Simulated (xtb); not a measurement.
**InNH3Cl (SMILES [NH2][InH][Cl]) at GFN2-xTB**

What is the solvation energy at fixed shape (GBSA, ether) of InNH3Cl at GFN2-xTB? 

The results are computed with xtb 6.7.1.

3 further runs of the same task are left out: 3 set aside as unsound or not needed.

### 1 The structure to begin with

InNH3Cl has 6 atoms, charge 0, and is taken as a singlet. As SMILES, `[NH2][InH][Cl]`. Geometry: relaxed at PBE0-D4/def2-TZVP.

Bond lengths: N1–In2 1.995 Å, In2–Cl3 2.339 Å, N1–H4 1.007 Å, N1–H5 1.008 Å, In2–H6 1.693 Å. Angles: N1–In2–Cl3 109.2°, N1–In2–H6 131.5°, Cl3–In2–H6 119.1°, In2–N1–H4 121.6°, In2–N1–H5 118.5°, H4–N1–H5 111.0°.

### 2 Energy and gradient at GFN2-xTB

The input, mol.coord:

```
$coord
     -1.929032428018      0.355457484042     -0.952610939424  n
      1.496852063316      0.280813302119      0.619641196265  in
      1.872340644279     -3.346704966712      3.116536324733  cl
     -2.304332036369      1.438837471290     -2.472139716235  h
     -2.944571247392     -1.255723009814     -0.995507722453  h
      3.888111501418      2.406377247098      0.596775510157  h
$end
```

Command:

```
xtb mol.coord --grad --json > mol.out 2> xtb.err
```

Log:

```text
* xtb version 6.7.1
[...]
          :  # basis functions                  27          :
[...]
          :  # electrons                        18          :
[...]
          :  Hamiltonian                  GFN2-xTB          :
[...]
          :  net charge                          0          :
          :  unpaired electrons                  0          :
[...]
   *** convergence criteria satisfied after 14 iterations ***
[...]
         ::                     SUMMARY                     ::
         :::::::::::::::::::::::::::::::::::::::::::::::::::::
         :: total energy             -10.238041894243 Eh    ::
         :: gradient norm              0.022197641958 Eh/a0 ::
         :: HOMO-LUMO gap              3.117248912443 eV    ::
         ::.................................................::
         :: SCC energy               -10.288405220830 Eh    ::
         :: -> isotropic ES            0.027976844298 Eh    ::
         :: -> anisotropic ES          0.001720232164 Eh    ::
         :: -> anisotropic XC          0.003023320355 Eh    ::
         :: -> dispersion             -0.002683777789 Eh    ::
         :: repulsion energy           0.050363326587 Eh    ::
         :: add. restraining           0.000000000000 Eh    ::
         :: total charge               0.000000000000 e     ::
         :::::::::::::::::::::::::::::::::::::::::::::::::::::
[...]
         9        2.0000           -0.3941823             -10.7262 (HOMO)
        10                         -0.2796255              -7.6090 (LUMO)
[...]
     #   Z          covCN         q      C6AA      α(0)
     1   7 n        2.524    -0.382    29.908     8.122
     2  49 in       2.506     0.199   278.367    31.838
     3  17 cl       0.785    -0.203   105.413    15.706
     4   1 h        0.864     0.176     1.239     1.743
     5   1 h        0.867     0.190     1.156     1.684
     6   1 h        0.907     0.020     2.736     2.588
[...]
     #   Z sym  total        # sym  WBO       # sym  WBO       # sym  WBO
 ---------------------------------------------------------------------------
     1   7 n    3.206 --     2 in   1.082     4 h    0.928     5 h    0.914
                             6 h    0.167     3 cl   0.115
     2  49 in   2.930 --     1 n    1.082     3 cl   1.074     6 h    0.691
     3  17 cl   1.329 --     2 in   1.074     6 h    0.137     1 n    0.115
     4   1 h    0.969 --     1 n    0.928
     5   1 h    0.964 --     1 n    0.914
     6   1 h    1.000 --     2 in   0.691     1 n    0.167     3 cl   0.137
 ---------------------------------------------------------------------------
[...]
molecular dipole:
                 x           y           z       tot (Debye)
 q only:       -0.233       0.663      -0.758
   full:       -0.131       0.700      -0.890       2.897
molecular quadrupole (traceless):
[...]
          | TOTAL ENERGY              -10.238041894243 Eh   |
          | GRADIENT NORM               0.022197641958 Eh/α |
          | HOMO-LUMO GAP               3.117248912443 eV   |
           -------------------------------------------------
[...]
```

Standard error:

```text
normal termination of xtb
```

It took 0.047 s on 1 thread of Intel Xeon Platinum 8259CL at 2.50GHz (Skylake/Cascade Lake), shared host.

### 3 Energy and one-electron properties at GFN2-xTB (GBSA ether)

The input, mol.json:

```json
{
 "schema_name": "qcschema_molecule",
 "schema_version": 2,
 "symbols": [
  "N",
  "In",
  "Cl",
  "H",
  "H",
  "H"
 ],
 "geometry": [
  -1.92903243,
  0.35545748,
  -0.95261094,
  1.49685206,
  0.2808133,
  0.6196412,
  1.87234064,
  -3.34670497,
  3.11653632,
  -2.30433204,
  1.43883747,
  -2.47213972,
  -2.94457125,
  -1.25572301,
  -0.99550772,
  3.8881115,
  2.40637725,
  0.59677551
 ],
 "molecular_charge": 0,
 "molecular_multiplicity": 1
}
```

Command:

```
xtb mol.json --gbsa ether --pop --norestart --gfn 2 --lmo | tee run.log
```

Log:

```text
* xtb version 6.7.1
[...]
      * Solvation model:               GBSA
        Solvent                        ether
[...]
        Solvent mass                       7.4120E+01 g/mol
[...]
          :  # basis functions                  27          :
[...]
          :  # electrons                        18          :
[...]
          :  Hamiltonian                  GFN2-xTB          :
[...]
          :  net charge                          0          :
          :  unpaired electrons                  0          :
[...]
   *** convergence criteria satisfied after 12 iterations ***
[...]
         ::                     SUMMARY                     ::
         :::::::::::::::::::::::::::::::::::::::::::::::::::::
         :: total energy             -10.248269942681 Eh    ::
         :: total w/o Gsasa/hb       -10.239763933690 Eh    ::
         :: gradient norm              0.016097850659 Eh/a0 ::
         :: HOMO-LUMO gap              3.081460756973 eV    ::
         ::.................................................::
         :: SCC energy               -10.298633269074 Eh    ::
         :: -> isotropic ES            0.032582400995 Eh    ::
         :: -> anisotropic ES          0.000795938671 Eh    ::
         :: -> anisotropic XC          0.002805878106 Eh    ::
         :: -> dispersion             -0.002640117147 Eh    ::
         :: -> Gsolv                  -0.011207197676 Eh    ::
         ::    -> Gelec               -0.002701188685 Eh    ::
         ::    -> Gsasa               -0.009367167921 Eh    ::
         ::    -> Ghb                 -0.002873522834 Eh    ::
         ::    -> Gshift               0.003734681763 Eh    ::
[...]
         9        2.0000           -0.3936278             -10.7112 (HOMO)
        10                         -0.2803862              -7.6297 (LUMO)
[...]
     #   Z          covCN         q      C6AA      α(0)
     1   7 N        2.524    -0.417    30.892     8.254
     2  49 In       2.506     0.195   278.537    31.847
     3  17 Cl       0.785    -0.249   106.906    15.817
     4   1 H        0.864     0.207     1.068     1.619
     5   1 H        0.867     0.217     1.024     1.585
     6   1 H        0.907     0.046     2.367     2.407
[...]
     #   Z sym  total        # sym  WBO       # sym  WBO       # sym  WBO
 ---------------------------------------------------------------------------
     1   7 N    3.203 --     2 In   1.107     4 H    0.914     5 H    0.901
                             6 H    0.174     3 Cl   0.107
     2  49 In   2.915 --     1 N    1.107     3 Cl   1.032     6 H    0.690
     3  17 Cl   1.272 --     2 In   1.032     6 H    0.129     1 N    0.107
     4   1 H    0.957 --     1 N    0.914
     5   1 H    0.953 --     1 N    0.901
     6   1 H    0.998 --     2 In   0.690     1 N    0.174     3 Cl   0.129
 ---------------------------------------------------------------------------
[...]
molecular dipole:
                 x           y           z       tot (Debye)
 q only:       -0.304       0.878      -0.958
   full:       -0.162       0.840      -1.008       3.361
molecular quadrupole (traceless):
[...]
          | TOTAL ENERGY              -10.248269942681 Eh   |
          | GRADIENT NORM               0.016097850659 Eh/α |
          | HOMO-LUMO GAP               3.081460756973 eV   |
           -------------------------------------------------
[...]
```

Standard error:

```text
normal termination of xtb
```

It also wrote xtblmoinfo:

```text
6
 7       -1.9290324300        0.3554574800       -0.9526109400 -0.4170579266E+00
49        1.4968520600        0.2808133000        0.6196412000  0.1954899123E+00
17        1.8723406400       -3.3467049700        3.1165363200 -0.2489591428E+00
 1       -2.3043320400        1.4388374700       -2.4721397200  0.2074020350E+00
 1       -2.9445712500       -1.2557230100       -0.9955077200  0.2166313601E+00
 1        3.8881115000        2.4063772500        0.5967755100  0.4649376207E-01
    9    1.32237536   -0.28038617   -0.39362777  -10.29863473
 2        2.5411739349       -3.2876148224        3.3526086807
 2        1.7215254307       -3.7685246468        2.5569326878
 2        1.3238824606       -3.1433894634        3.5224571228
 1       -2.1081609726        0.9959886670       -1.8479712009
 1       -2.4676909447       -0.6139890552       -0.9670132995
 1        1.8621865511       -2.3677411079        2.4761657715
 1        3.1741368771        1.7856323719        0.5893031359
 1       -0.7069249749        0.2061780244       -0.7603415847
 2       -1.9635702372        0.6645106673       -0.3976615667
  0.874266  0.096016  0.015666  0.001158  0.001609  0.011285
  0.221509  0.379824  0.147583  0.005385  0.005027  0.240673
```

Run time: 0.042 s. Hardware: 1 thread of Intel Xeon Platinum 8259CL at 2.50GHz (Skylake/Cascade Lake), shared host.

Atomic charges (e):

```csv
atom,Mulliken
N1,-0.417
In2,+0.195
Cl3,-0.249
H4,+0.207
H5,+0.217
H6,+0.046
```

### 4 Outcome

At GFN2-xTB:

```
                                        quantity         value
                         gas phase: total energy  -10.23804 Eh
                        gas phase: dipole moment        2.90 D
                          gas phase: HOMO energy     -10.73 eV
                          gas phase: LUMO energy      -7.61 eV
                        gas phase: HOMO–LUMO gap       3.12 eV
                    gas phase: dispersion energy  -7.05 kJ/mol
             gas phase: largest force on an atom    0.891 eV/Å
       gas phase: mean polarisability (D4 model)    61.7 bohr³
                       GBSA, ether: total energy  -10.24827 Eh
                      GBSA, ether: dipole moment        3.36 D
                        GBSA, ether: HOMO energy     -10.71 eV
                        GBSA, ether: LUMO energy      -7.63 eV
                      GBSA, ether: HOMO–LUMO gap       3.08 eV
                  GBSA, ether: dispersion energy  -6.93 kJ/mol
         GBSA, ether: solvent term in the energy  -29.4 kJ/mol
     GBSA, ether: mean polarisability (D4 model)    61.5 bohr³
energy change from gas to solvent at fixed shape     -0.278 eV
```

In words: The solvent model (GBSA, ether) lowers the energy by 0.28 eV (−6.4 kcal/mol) at the same shape. The largest force (gas phase) is 0.89 eV/Å: the shape isn't a stationary point for this species at this level. Mulliken charges (gas phase) run from -0.38 on N1 to +0.20 on In2.
